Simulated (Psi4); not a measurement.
# UB3LYP/6-31G(d) (spherical functions) run of SiCl2OF (SMILES [O][Si](F)(Cl)Cl)

What is the vertical ionisation energy of SiCl2OF at UB3LYP/6-31G* (spherical functions)? The job is set up through a Python script.

The calculation is run with Psi4 1.11.

5 further runs of the same task are left out: 3 that didn't finish, 2 set aside as unsound or not needed.

## 1. The molecule

SiCl2OF: 5 atoms, total charge 0, spin state doublet. As SMILES, `[O][Si](F)(Cl)Cl`. The shape is that of a PBE0-D4/def2-TZVP optimisation.

Bond lengths: O1–Si2 1.643 Å, Si2–F3 1.574 Å, Si2–Cl4 2.012 Å, Si2–Cl5 2.011 Å. Angles: O1–Si2–F3 113.3°, O1–Si2–Cl4 105.6°, O1–Si2–Cl5 107.2°, F3–Si2–Cl4 108.3°, F3–Si2–Cl5 107.9°, Cl4–Si2–Cl5 114.8°.

## 2. A single-point energy at UB3LYP/6-31G(d) (spherical functions)

The input, cl2fosi.py:

```python
import psi4

psi4.set_memory('2200 MB')
psi4.set_num_threads(1)
psi4.core.set_output_file('run.log', False)

geom = psi4.geometry("""
0 2
O      1.205200    -1.120900     0.351000
Si     0.002000    -0.037300     0.071900
F     -0.944500     0.175500     1.311100
Cl    -1.088600    -0.815800    -1.428500
Cl     0.875700     1.725000    -0.347000
units angstrom
symmetry c1
no_reorient
no_com
""")

psi4.set_options({
    'basis': '6-31G*',
    'reference': 'uks',
    'puream': True,
    'e_convergence': 1e-09,
    'd_convergence': 1e-08,
    'scf_type': 'pk',
    'dft_radial_points': 99,
    'dft_spherical_points': 590,
    'maxiter': 100,
})

result, w = psi4.energy('b3lyp', molecule=geom, return_wfn=True)
psi4.oeprop(w, 'WIBERG_LOWDIN_INDICES', 'DIPOLE', 'QUADRUPOLE', title='B3LYP')
print(f'total energy {result:.8f} hartree = {result * 27.211386:.5f} eV')
```

Started as:

```sh
$ python cl2fosi.py
```

run.log:

```text
=> Loading Basis Set <=

    Name: 6-31G*
    Role: ORBITAL
    Keyword: BASIS

         ---------------------------------------------------------
                                   SCF
                              UKS Reference
                        1 Threads,   2098 MiB Core
         ---------------------------------------------------------

  ==> Geometry <==

    Molecular point group: c1
    Full point group: C1

    Geometry (in Angstrom), charge = 0, multiplicity = 2:

       Center              X                  Y                   Z               Mass
    ------------   -----------------  -----------------  -----------------  -----------------
         O            1.205200000000    -1.120900000000     0.351000000000    15.994914619570
         SI           0.002000000000    -0.037300000000     0.071900000000    27.976926534650
         F           -0.944500000000     0.175500000000     1.311100000000    18.998403162730
         CL          -1.088600000000    -0.815800000000    -1.428500000000    34.968852682000
         CL           0.875700000000     1.725000000000    -0.347000000000    34.968852682000

  Running in c1 symmetry.

  Rotational constants: A =      0.10154  B =      0.06399  C =      0.05542 [cm^-1]
  Rotational constants: A =   3044.11465  B =   1918.39036  C =   1661.37218 [MHz]
  Nuclear repulsion =  367.622626733640175

  Charge       = 0
  Multiplicity = 2
  Electrons    = 65
  Nalpha       = 33
  Nbeta        = 32

  ==> Algorithm <==

  SCF Algorithm Type is PK.
  DIIS enabled.
  MOM disabled.
  Fractional occupation disabled.
  Guess Type is SAD.
  Energy threshold   = 1.00e-09
  Density threshold  = 1.00e-08
  Integral threshold = 1.00e-12

  ==> Primary Basis <==

  Basis Set: 6-31G*
    Blend: 6-31G*
    Number of shells: 36
    Number of basis functions: 82
    Number of Cartesian functions: 87
    Spherical Harmonics?: true
    Max angular momentum: 2

  ==> DFT Potential <==

   => LibXC <=

    Version 7.1.2

   => Composite Functional: B3LYP <=

    B3LYP Hyb-GGA Exchange-Correlation Functional

    Deriv               =              1
    GGA                 =           TRUE
    Meta                =          FALSE

    Exchange Hybrid     =           TRUE
    MP2 Hybrid          =          FALSE

   => Exchange Functionals <=

    0.0800   Slater exchange
    0.7200         Becke 88

   => Exact (HF) Exchange <=

    0.2000               HF

   => Correlation Functionals <=

    0.1900   Vosko, Wilk & Nusair (VWN5_RPA)
    0.8100   Lee, Yang & Parr

   => LibXC Density Thresholds  <==

    XC_HYB_GGA_XC_B3LYP:  1.00E-15

   => Molecular Quadrature <=

    Radial Scheme          =       TREUTLER
    Pruning Scheme         =           NONE
    Nuclear Scheme         =       TREUTLER

    Blocking Scheme        =         OCTREE
    BS radius alpha        =              1
    Pruning alpha          =              1
    Radial Points          =             99
    Spherical Points       =            590
    Total Points           =         275583
    Total Blocks           =           2097
    Max Points             =            256
    Max Functions          =             79
    Weights Tolerance      =       1.00E-15

  ==> Integral Setup <==

  Using in-core PK algorithm.
   Calculation information:
      Number of atoms:                   5
      Number of AO shells:              36
      Number of primitives:            111
      Number of atomic orbitals:        87
      Number of basis functions:        82

      Integral cutoff                 1.00e-12
      Number of threads:                 1

  Performing in-core PK
  Using 11583812 doubles for integral storage.
  We computed 185373 shell quartets total.
  Whereas there are 222111 unique shell quartets.

  ==> DiskJK: Disk-Based J/K Matrices <==

    J tasked:                  Yes
    K tasked:                  Yes
    wK tasked:                  No
    Memory [MiB]:             1072
    Schwarz Cutoff:          1E-12

  Cached 100.0% of DFT collocation blocks in 0.489 [GiB].

  Minimum eigenvalue in the overlap matrix is 1.4973091653E-02.
  Reciprocal condition number of the overlap matrix is 3.9680109201E-03.
    Using symmetric orthogonalization.

  ==> Pre-Iterations <==

  SCF Guess: Superposition of Atomic Densities via on-the-fly atomic UHF (no occupation information).

   -------------------------
    Irrep   Nso     Nmo
   -------------------------
     A         82      82
   -------------------------
    Total      82      82
   -------------------------

  ==> Iterations <==

                        Total Energy        Delta E     RMS |[F,P]|

   @UKS iter SAD: -1384.77794945667802   -1.38478e+03   0.00000e+00
   @UKS iter   1: -1384.60252853924680    1.75421e-01   1.09429e-02 DIIS/ADIIS
   @UKS iter   2: -1379.96049203668235    4.64204e+00   3.01805e-02 DIIS/ADIIS
   @UKS iter   3: -1384.94994358013037   -4.98945e+00   6.24039e-03 DIIS/ADIIS
   @UKS iter   4: -1385.02055440674371   -7.06108e-02   3.44828e-03 DIIS/ADIIS
   @UKS iter   5: -1385.04716178113586   -2.66074e-02   1.51467e-03 DIIS/ADIIS
   @UKS iter   6: -1385.05468466600928   -7.52288e-03   4.94941e-04 DIIS/ADIIS
   @UKS iter   7: -1385.05548701339285   -8.02347e-04   9.71565e-05 DIIS
   @UKS iter   8: -1385.05551836341601   -3.13500e-05   3.78077e-05 DIIS
   @UKS iter   9: -1385.05552442716476   -6.06375e-06   1.36815e-05 DIIS
   @UKS iter  10: -1385.05552615307670   -1.72591e-06   4.95323e-06 DIIS
   @UKS iter  11: -1385.05552700804219   -8.54965e-07   3.67146e-06 DIIS
   @UKS iter  12: -1385.05552794372829   -9.35686e-07   3.43646e-06 DIIS
   @UKS iter  13: -1385.05553102735644   -3.08363e-06   2.69586e-06 DIIS
   @UKS iter  14: -1385.05553520213175   -4.17478e-06   1.24596e-06 DIIS
   @UKS iter  15: -1385.05553549795627   -2.95825e-07   7.26572e-07 DIIS
   @UKS iter  16: -1385.05553552402102   -2.60648e-08   4.17315e-07 DIIS
   @UKS iter  17: -1385.05553554028211   -1.62611e-08   1.68878e-07 DIIS
   @UKS iter  18: -1385.05553554072549   -4.43379e-10   6.86246e-08 DIIS
   @UKS iter  19: -1385.05553554089374   -1.68257e-10   3.82576e-08 DIIS
   @UKS iter  20: -1385.05553554091944   -2.56932e-11   2.91231e-08 DIIS
   @UKS iter  21: -1385.05553554092921   -9.77707e-12   5.29671e-09 DIIS
  Energy and wave function converged.

  ==> Post-Iterations <==

   Electrons on quadrature grid:
      Nalpha   =   32.9999989729 ; deviation = -1.027e-06
      Nbeta    =   31.9999989402 ; deviation = -1.060e-06
      Ntotal   =   64.9999979131 ; deviation = -2.087e-06

   @Spin Contamination Metric:   2.956836579E-03
   @S^2 Expected:                7.500000000E-01
   @S^2 Observed:                7.529568366E-01
   @S   Expected:                5.000000000E-01
   @S   Observed:                5.000000000E-01

    Orbital Energies [Eh]
    ---------------------

    Alpha Occupied:

       1A   -101.562599     2A   -101.561390     3A    -66.268552
       4A    -24.729669     5A    -19.241478     6A     -9.497821
       7A     -9.496665     8A     -7.258495     9A     -7.257327
      10A     -7.252679    11A     -7.251509    12A     -7.251426
      13A     -7.250381    14A     -5.416023    15A     -3.775523
      16A     -3.775208    17A     -3.774065    18A     -1.231555
      19A     -1.037926    20A     -0.885097    21A     -0.866798
      22A     -0.581020    23A     -0.503854    24A     -0.502422
      25A     -0.489079    26A     -0.460859    27A     -0.434639
      28A     -0.419848    29A     -0.400243    30A     -0.386310
      31A     -0.364218    32A     -0.362336    33A     -0.358868

    Alpha Virtual:

      34A     -0.006115    35A      0.053700    36A      0.064036
      37A      0.076848    38A      0.138219    39A      0.180624
      40A      0.259177    41A      0.272279    42A      0.349689
      43A      0.365612    44A      0.425704    45A      0.430865
      46A      0.479769    47A      0.481179    48A      0.482567
      49A      0.498315    50A      0.542200    51A      0.603245
      52A      0.667226    53A      0.727650    54A      0.802140
      55A      0.822270    56A      0.827599    57A      0.828895
      58A      0.845505    59A      0.853775    60A      0.910960
      61A      0.912498    62A      0.947550    63A      0.951743
      64A      0.994377    65A      1.006862    66A      1.214717
      67A      1.272747    68A      1.285490    69A      1.314087
      70A      1.339549    71A      1.472494    72A      1.713622
      73A      1.715308    74A      1.778458    75A      1.782904
      76A      1.799528    77A      1.826183    78A      1.903758
      79A      1.998678    80A      2.143144    81A      2.555100
      82A      2.875387

    Beta Occupied:

       1A   -101.562090     2A   -101.560979     3A    -66.268746
       4A    -24.729726     5A    -19.218794     6A     -9.497347
       7A     -9.496282     8A     -7.257812     9A     -7.256787
      10A     -7.251528    11A     -7.251188    12A     -7.250488
      13A     -7.250118    14A     -5.416270    15A     -3.775777
      16A     -3.775423    17A     -3.774416    18A     -1.231594
      19A     -0.974775    20A     -0.879895    21A     -0.864041
      22A     -0.577983    23A     -0.500421    24A     -0.494425
      25A     -0.483169    26A     -0.433510    27A     -0.421896
      28A     -0.390325    29A     -0.378943    30A     -0.369596
      31A     -0.358548    32A     -0.347635

    Beta Virtual:

      33A     -0.225376    34A     -0.003709    35A      0.057269
      36A      0.068389    37A      0.092632    38A      0.138885
      39A      0.181249    40A      0.260384    41A      0.274148
      42A      0.352779    43A      0.366894    44A      0.432038
      45A      0.433631    46A      0.481795    47A      0.482794
      48A      0.486243    49A      0.499132    50A      0.544248
      51A      0.604980    52A      0.668921    53A      0.732627
      54A      0.805894    55A      0.825567    56A      0.830120
      57A      0.833461    58A      0.848179    59A      0.860470
      60A      0.916358    61A      0.923404    62A      0.954270
      63A      1.004228    64A      1.011778    65A      1.015682
      66A      1.218431    67A      1.274607    68A      1.289014
      69A      1.314657    70A      1.343910    71A      1.499583
      72A      1.765549    73A      1.767735    74A      1.787182
      75A      1.795229    76A      1.803585    77A      1.828012
      78A      1.948577    79A      2.001380    80A      2.146785
      81A      2.579652    82A      2.875813

    Final Occupation by Irrep:
              A
    DOCC [    32 ]
    SOCC [     1 ]
    NA   [    33 ]
    NB   [    32 ]

  @UKS Final Energy: -1385.05553554092921

   => Energetics <=

    Nuclear Repulsion Energy =            367.6226267336401747
    One-Electron Energy =               -2646.6708840669743950
    Two-Electron Energy =                 971.8844692039159554
    DFT Exchange-Correlation Energy =     -77.8917474115106643
    Empirical Dispersion Energy =           0.0000000000000000
    VV10 Nonlocal Energy =                  0.0000000000000000
    Total Energy =                      -1385.0555355409287586

  UHF NO Occupations:
  HONO-2 :   31  A 1.9995135
  HONO-1 :   32  A 1.9994856
  HONO-0 :   33  A 1.0000000
  LUNO+0 :   34  A 0.0005144
  LUNO+1 :   35  A 0.0004865
  LUNO+2 :   36  A 0.0002843
  LUNO+3 :   37  A 0.0001704

Computation Completed

Properties will be evaluated at   0.000000,   0.000000,   0.000000 [a0]

Properties computed using the SCF density matrix

 Multipole Moments:

 ------------------------------------------------------------------------------------
     Multipole            Electronic (a.u.)      Nuclear  (a.u.)        Total (a.u.)
 ------------------------------------------------------------------------------------

 L = 1.  Multiply by 2.5417464519 to convert [e a0] to [Debye]
 Dipole X            :          4.4872423           -4.6302070           -0.1429647
 Dipole Y            :        -14.0759707           14.2608182            0.1848475
 Dipole Z            :         27.3712967          -27.5314199           -0.1601232
 Magnitude           :                                                    0.2832789

 ------------------------------------------------------------------------------------

	total time  =         28 seconds =       0.47 minutes

Properties will be evaluated at   0.000000,   0.000000,   0.000000 [a0]

Properties computed using the B3LYP density matrix

 Multipole Moments:

 ------------------------------------------------------------------------------------
     Multipole            Electronic (a.u.)      Nuclear  (a.u.)        Total (a.u.)
 ------------------------------------------------------------------------------------

 L = 1.  Multiply by 2.5417464519 to convert [e a0] to [Debye]
 Dipole X            :          4.4872423           -4.6302070           -0.1429647
 Dipole Y            :        -14.0759707           14.2608182            0.1848475
 Dipole Z            :         27.3712967          -27.5314199           -0.1601232
 Magnitude           :                                                    0.2832789

 L = 2.  Multiply by 1.3450342976 to convert [e a0^2] to [Debye ang]
 Quadrupole XX       :       -224.8491352          188.6634339          -36.1857013
 Quadrupole XY       :       -100.6918884          101.6936019            1.0017136
 Quadrupole XZ       :        -47.7012025           48.2506626            0.5494601
 Quadrupole YY       :       -293.5822265          258.0010193          -35.5812072
 Quadrupole YZ       :        -30.3423062           30.4303617            0.0880556
 Quadrupole ZZ       :       -225.8895760          190.2170273          -35.6725488
 Traceless XX        :         23.2578441          -23.6303929           -0.3725489
 Traceless YY        :        -45.4752472           45.7071925            0.2319452
 Traceless ZZ        :         22.2174032          -22.0767995            0.1406036

 ------------------------------------------------------------------------------------

  Wiberg Bond Indices using Orthogonal Lowdin Orbitals:

  Total Bond Index:
  Irrep: 1 Size: 5 x 5

                 1                   2                   3                   4                   5

    1     0.00000000000000     1.31959313972266     0.03889217950654     0.10806462011703     0.09617350589549
    2     1.31959313972266     0.00000000000000     1.26226473771283     1.31288101017041     1.31842122016340
    3     0.03889217950654     1.26226473771283     0.00000000000000     0.04994439256521     0.05102379078191
    4     0.10806462011703     1.31288101017041     0.04994439256521     0.00000000000000     0.06139165188992
    5     0.09617350589549     1.31842122016340     0.05102379078191     0.06139165188992     0.00000000000000

  Alpha Contribution:
  Irrep: 1 Size: 5 x 5

                 1                   2                   3                   4                   5

    1     0.00000000000000     0.68375558617179     0.01964444793629     0.02946247808028     0.02888093965501
    2     0.68375558617179     0.00000000000000     0.63166493846391     0.64604201209788     0.64981999990190
    3     0.01964444793629     0.63166493846391     0.00000000000000     0.02444009502578     0.02486527736313
    4     0.02946247808028     0.64604201209788     0.02444009502578     0.00000000000000     0.02932526293071
    5     0.02888093965501     0.64981999990190     0.02486527736313     0.02932526293071     0.00000000000000

  Beta Contribution:
  Irrep: 1 Size: 5 x 5

                 1                   2                   3                   4                   5

    1     0.00000000000000     0.63583755355087     0.01924773157025     0.07860214203674     0.06729256624048
    2     0.63583755355087     0.00000000000000     0.63059979924892     0.66683899807254     0.66860122026150
    3     0.01924773157025     0.63059979924892     0.00000000000000     0.02550429753942     0.02615851341878
    4     0.07860214203674     0.66683899807254     0.02550429753942     0.00000000000000     0.03206638895921
    5     0.06729256624048     0.66860122026150     0.02615851341878     0.03206638895921     0.00000000000000

  Atomic Valences:

 #  #
 Irrep: 1
      1:    1.562723445241710
      2:    5.213160107769303
      3:    1.402125100566482
      4:    1.532281674742562
      5:    1.527010168730711
```

The script printed:

```text
total energy -1385.05553554 hartree = -37689.28081 eV
```

Wall time 29 s (1 thread of AMD EPYC 7R43 (Zen 3), shared host); peak memory 0.81 GiB.

(Continued in part 2 of 2.)
